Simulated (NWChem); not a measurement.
# KLi (Lithium Potassium): r2SCAN/6-311+G(d,p)

Aim: a structure relaxation of KLi (Lithium Potassium). 

The calculation is run with NWChem 7.3.0.

**1. The structure to begin with**

The species is KLi (2 atoms), typed as a singlet with charge 0. SMILES: `[Li][K]`. Geometry: the measured bond length. The run starts from this shape.

Bond lengths: Li1–K2 3.270 Å.

**2. A geometry optimisation at r2SCAN/6-311+G(d,p)**

Input file struct.nw:

```
start struct
title "KLi r2SCAN"
memory total 2200 mb
charge 0
geometry
Li     0.000000     0.000000     0.000000
K      0.000000     0.000000     3.270000
end
basis "ao basis" spherical bse
* library 6-311+G**
end
dft
xc r2scan
grid fine
convergence energy 0.001
iterations 100
mulliken
print low
end
driver
tight
maxiter 40
end
task dft optimize
```

Started as:

```sh
$ nwchem struct.nw > struct.out
```

The program printed:

```text
Northwest Computational Chemistry Package (NWChem) 7.3.0
             --------------------------------------------------------

           Job information
           ---------------

    nwchem branch   = 7.3.0
    use scalapack   = T
    input           = struct.nw
    prefix          = struct.
    data base       = ./struct.db
    status          = startup
    nproc           =        1

           Memory information
           ------------------

    heap     =     72089596 doubles =      550.0 Mbytes
    stack    =     72089601 doubles =      550.0 Mbytes
    global   =    144179200 doubles =     1100.0 Mbytes (distinct from heap & stack)
    total    =    288358397 doubles =     2200.0 Mbytes
    verify   = yes
    hardfail = no

           Directory information
           ---------------------

  0 permanent = .
  0 scratch   = .

                                NWChem Input Module
                                -------------------

                                    KLi r2SCAN
                                    ----------

 Scaling coordinates for geometry "geometry" by  1.889725989
 (inverse scale =  0.529177249)

 ORDER OF PRIMARY AXIS IS BEING SET TO 4
 C4V symmetry detected

          ------
          auto-z
          ------
  no constraints, skipping    0.0000000000000000
  no constraints, skipping    0.0000000000000000

                             Geometry "geometry" -> ""
                             -------------------------

 Output coordinates in angstroms (scale by  1.889725989 to convert to a.u.)

  No.       Tag          Charge          X              Y              Z
 ---- ---------------- ---------- -------------- -------------- --------------
    1 Li                   3.0000     0.00000000     0.00000000    -2.82409091
    2 K                   19.0000     0.00000000     0.00000000     0.44590909

      Atomic Mass
      -----------

      Li                 7.016000
      K                 38.963710

 Effective nuclear repulsion energy (a.u.)       9.2241905789

            Nuclear Dipole moment (a.u.)
            ----------------------------
        X                 Y               Z
 ---------------- ---------------- ----------------
     0.0000000000     0.0000000000     0.0000000000

      Symmetry information
      --------------------

 Group name             C4v
 Group number             18
 Group order               8
 No. of unique centers     2

      Symmetry unique atoms

     1    2

                                Z-matrix (autoz)
                                --------

 Units are Angstrom for bonds and degrees for angles

      Type          Name      I     J     K     L     M      Value
      ----------- --------  ----- ----- ----- ----- ----- ----------
    1 Stretch                  1     2                       3.27000

            XYZ format geometry
            -------------------
     2
 geometry
 Li                    0.00000000     0.00000000    -2.82409091
 K                     0.00000000     0.00000000     0.44590909

 ==============================================================================
                                internuclear distances
 ------------------------------------------------------------------------------
       center one      |      center two      | atomic units |  angstroms
 ------------------------------------------------------------------------------
    2 K                |   1 Li               |     6.17940  |     3.27000
 ------------------------------------------------------------------------------
                         number of included internuclear distances:          1
 ==============================================================================

 Summary of "ao basis" -> "" (spherical)
 ------------------------------------------------------------------------------
       Tag                 Description            Shells   Functions and Types
 ---------------- ------------------------------  ------  ---------------------
 *                         6-311+G**                  on all atoms

                           NWChem Geometry Optimization
                           ----------------------------

                                    KLi r2SCAN

  no constraints, skipping    0.0000000000000000
 maximum gradient threshold         (gmax) =   0.000015
 rms gradient threshold             (grms) =   0.000010
 maximum cartesian step threshold   (xmax) =   0.000060
 rms cartesian step threshold       (xrms) =   0.000040
 fixed trust radius                (trust) =   0.300000
 maximum step size to saddle      (sadstp) =   0.100000
 energy precision                  (eprec) =   5.0D-06
 maximum number of steps          (nptopt) =   40
 initial hessian option           (inhess) =    0
 line search option               (linopt) =    1
 hessian update option            (modupd) =    1
 saddle point option              (modsad) =    0
 initial eigen-mode to follow     (moddir) =    0
 initial variable to follow       (vardir) =    0
 follow first negative mode     (firstneg) =    T
 apply conjugacy                    (opcg) =    F
 source of zmatrix                         =   autoz

          -------------------
          Energy Minimization
          -------------------

 Names of Z-matrix variables
    1

 Variables with the same non-blank name are constrained to be equal

 Using diagonal initial Hessian
 Scaling for Hessian diagonals: bonds = 1.00  angles = 0.25  torsions = 0.10

          --------
          Step   0
          --------

                         Geometry "geometry" -> "geometry"
                         ---------------------------------

 Output coordinates in angstroms (scale by  1.889725989 to convert to a.u.)
[... 14 lines left out ...]
            Nuclear Dipole moment (a.u.)
[... 70 lines left out ...]
         Total DFT energy =     -607.368732465678
[... 1 line left out ...]
           Coulomb energy =      270.989162546930
[... 1 line left out ...]
 Nuclear repulsion energy =        9.224190578894
[... 44 lines left out ...]
@    0    -607.36873247  0.0D+00  0.00309  0.00309  0.00000  0.00000      2.6
[... 42 lines left out ...]
         Total DFT energy =     -607.368759077632
[... 1 line left out ...]
           Coulomb energy =      270.974834651526
[... 1 line left out ...]
 Nuclear repulsion energy =        9.211137290685
[... 35 lines left out ...]
 new step= 4.00                   predicted energy=   -607.368833
[... 66 lines left out ...]
   convergence    iter        energy       DeltaE   RMS-Dens  Diis-err    time
[... 7 lines left out ...]
      One electron energy =     -852.238885284357
[... 1 line left out ...]
    Exchange-Corr. energy =      -35.236545750097
[... 45 lines left out ...]
@    1    -607.36883360 -1.0D-04  0.00268  0.00268  0.01011  0.01751      4.9
[... 44 lines left out ...]
         Total DFT energy =     -607.369176388911
[... 1 line left out ...]
           Coulomb energy =      270.585265863452
[... 1 line left out ...]
 Nuclear repulsion energy =        8.846035382410
[... 35 lines left out ...]
 new step= 1.13                   predicted energy=   -607.369181
[... 66 lines left out ...]
   convergence    iter        energy       DeltaE   RMS-Dens  Diis-err    time
[... 7 lines left out ...]
      One electron energy =     -851.483763888506
[... 1 line left out ...]
    Exchange-Corr. energy =      -35.232678544568
[... 45 lines left out ...]
@    2    -607.36918124 -3.5D-04  0.00002  0.00002  0.07477  0.12950      7.5
[... 41 lines left out ...]
         Total DFT energy =     -607.369181266587
[... 1 line left out ...]
           Coulomb energy =      270.538705292823
[... 1 line left out ...]
 Nuclear repulsion energy =        8.802008249178
[... 35 lines left out ...]
 new step= 1.00                   predicted energy=   -607.369181
[... 49 lines left out ...]
  The DFT is already converged
[... 13 lines left out ...]
@    3    -607.36918127 -3.1D-08  0.00000  0.00000  0.00068  0.00118      8.8
[... 42 lines left out ...]
         Total DFT energy =     -607.369181265249
[... 1 line left out ...]
           Coulomb energy =      270.538328174596
[... 1 line left out ...]
 Nuclear repulsion energy =        8.801559312883
[... 1 line left out ...]
 Numeric. integr. density =       21.999988929787

     Total iterative time =      0.4s

                  Occupations of the irreducible representations
                  ----------------------------------------------

                     irrep           alpha         beta
                     --------     --------     --------
                     a1                7.0          7.0
                     a2                0.0          0.0
                     b1                0.0          0.0
                     b2                0.0          0.0
                     e                 4.0          4.0

     ---------------------------------------------
      Total Density - Mulliken Population Analysis
     ---------------------------------------------

    Atom       Charge   Shell Charges
 -----------   ------   -------------------------------------------------------
    1 Li   3     3.30   1.20  0.78  0.01  0.62  0.04  0.63  0.02 -0.01  0.00  0.00
    2 K   19    18.70   0.71  1.26  0.99  0.98  0.95  1.10  0.58  0.10  0.30  5.55  1.23  3.13  1.75  0.08 -0.02  0.01  0.01  0.00  0.01

     -------------------------------------------
      Total Density - Lowdin Population Analysis
     -------------------------------------------

    Atom       Charge   Shell Charges
 -----------   ------   -------------------------------------------------------
    1 Li   3     3.18   1.12  0.87  0.01  0.52  0.04  0.45  0.05  0.12  0.02  0.00
    2 K   19    18.82   0.83  1.16  1.00  0.97  0.86  1.12  0.39  0.29  0.55  5.08  1.58  2.79  1.90  0.15  0.06  0.06  0.01  0.00  0.01
 Line search:
     step= 1.00 grad=-9.8D-10 hess= 2.3D-09 energy=   -607.369181 mode=accept
 new step= 1.00                   predicted energy=   -607.369181
  no constraints, skipping    0.0000000000000000
  no constraints, skipping    0.0000000000000000
  no constraints, skipping    0.0000000000000000

          --------
          Step   4
          --------

                         Geometry "geometry" -> "geometry"
                         ---------------------------------

 Output coordinates in angstroms (scale by  1.889725989 to convert to a.u.)

  No.       Tag          Charge          X              Y              Z
 ---- ---------------- ---------- -------------- -------------- --------------
    1 Li                   3.0000     0.00000000     0.00000000    -2.90259997
    2 K                   19.0000     0.00000000     0.00000000     0.52441815

      Atomic Mass
      -----------

      Li                 7.016000
      K                 38.963710

 Effective nuclear repulsion energy (a.u.)       8.8015593129

            Nuclear Dipole moment (a.u.)
            ----------------------------
        X                 Y               Z
 ---------------- ---------------- ----------------
     0.0000000000     0.0000000000     2.3737696793

      Symmetry information
      --------------------

 Group name             C4v
 Group number             18
 Group order               8
 No. of unique centers     2

      Symmetry unique atoms

     1    2

                                 NWChem DFT Module
                                 -----------------

                                    KLi r2SCAN

  The DFT is already converged

         Total DFT energy =   -607.369181265249

                         DFT ENERGY GRADIENTS

    atom               coordinates                        gradient
                 x          y          z           x          y          z
   1 Li      0.000000   0.000000  -5.485119    0.000000   0.000000  -0.000000
   2 K       0.000000   0.000000   0.991007    0.000000   0.000000   0.000000

  no constraints, skipping    0.0000000000000000

  ---- ---------------- -------- -------- -------- -------- -------- --------
@    4    -607.36918127  1.3D-09  0.00000  0.00000  0.00010  0.00017     10.2
                                     ok       ok

                                Z-matrix (autoz)
                                --------

 Units are Angstrom for bonds and degrees for angles

      Type          Name      I     J     K     L     M      Value     Gradient
      ----------- --------  ----- ----- ----- ----- ----- ---------- ----------
    1 Stretch                  1     2                       3.42702    0.00000

      ----------------------
      Optimization converged
      ----------------------

  ---- ---------------- -------- -------- -------- -------- -------- --------
@    4    -607.36918127  1.3D-09  0.00000  0.00000  0.00010  0.00017     10.2
                                     ok       ok

                                Z-matrix (autoz)
                                --------

 Units are Angstrom for bonds and degrees for angles

      Type          Name      I     J     K     L     M      Value     Gradient
      ----------- --------  ----- ----- ----- ----- ----- ---------- ----------
    1 Stretch                  1     2                       3.42702    0.00000

                         Geometry "geometry" -> "geometry"
                         ---------------------------------

 Output coordinates in angstroms (scale by  1.889725989 to convert to a.u.)

  No.       Tag          Charge          X              Y              Z
 ---- ---------------- ---------- -------------- -------------- --------------
    1 Li                   3.0000     0.00000000     0.00000000    -2.90259997
    2 K                   19.0000     0.00000000     0.00000000     0.52441815

      Atomic Mass
      -----------

      Li                 7.016000
      K                 38.963710

 Effective nuclear repulsion energy (a.u.)       8.8015593129

            Nuclear Dipole moment (a.u.)
            ----------------------------
        X                 Y               Z
 ---------------- ---------------- ----------------
     0.0000000000     0.0000000000     2.3737696793

      Symmetry information
      --------------------

 Group name             C4v
 Group number             18
 Group order               8
 No. of unique centers     2

      Symmetry unique atoms

     1    2

                Final and change from initial internal coordinates
                --------------------------------------------------

                                Z-matrix (autoz)
                                --------

 Units are Angstrom for bonds and degrees for angles

      Type          Name      I     J     K     L     M      Value       Change
      ----------- --------  ----- ----- ----- ----- ----- ---------- ----------
    1 Stretch                  1     2                       3.42702    0.15702

 ==============================================================================
                                internuclear distances
 ------------------------------------------------------------------------------
       center one      |      center two      | atomic units |  angstroms
 ------------------------------------------------------------------------------
    2 K                |   1 Li               |     6.47613  |     3.42702
 ------------------------------------------------------------------------------
                         number of included internuclear distances:          1
 ==============================================================================

 Task  times  cpu:       10.2s     wall:       10.2s
 Total times  cpu:       10.2s     wall:       10.2s
```

Wall time 11 s (1 thread of Intel Xeon 6975P-C (Granite Rapids), shared host); peak memory 0.11 GiB.

The path in brief:

| step | energy from the first frame kept (eV) | largest force (eV/Å) |
| --- | --- | --- |
| 0 | 0.0000 | 0.1590 |
| 1 | -0.0028 | 0.1380 |
| 2 | -0.0122 | 0.0012 |
| 3 | -0.0122 | 0.0001 |
| 4 | -0.0122 | 0.0000 |

After the run. Bond lengths: Li1–K2 3.427 Å.

**3. What came out**

Level: r2SCAN/6-311+G**.

| quantity | value |
| --- | --- |
| total energy at the end | -607.36918 Eh |
| bond length | 3.427 Å |

What this shows: At the final geometry: Bond lengths: Li1–K2 3.427 Å. The optimisation took 5 steps and changed the energy by -0.012 eV.
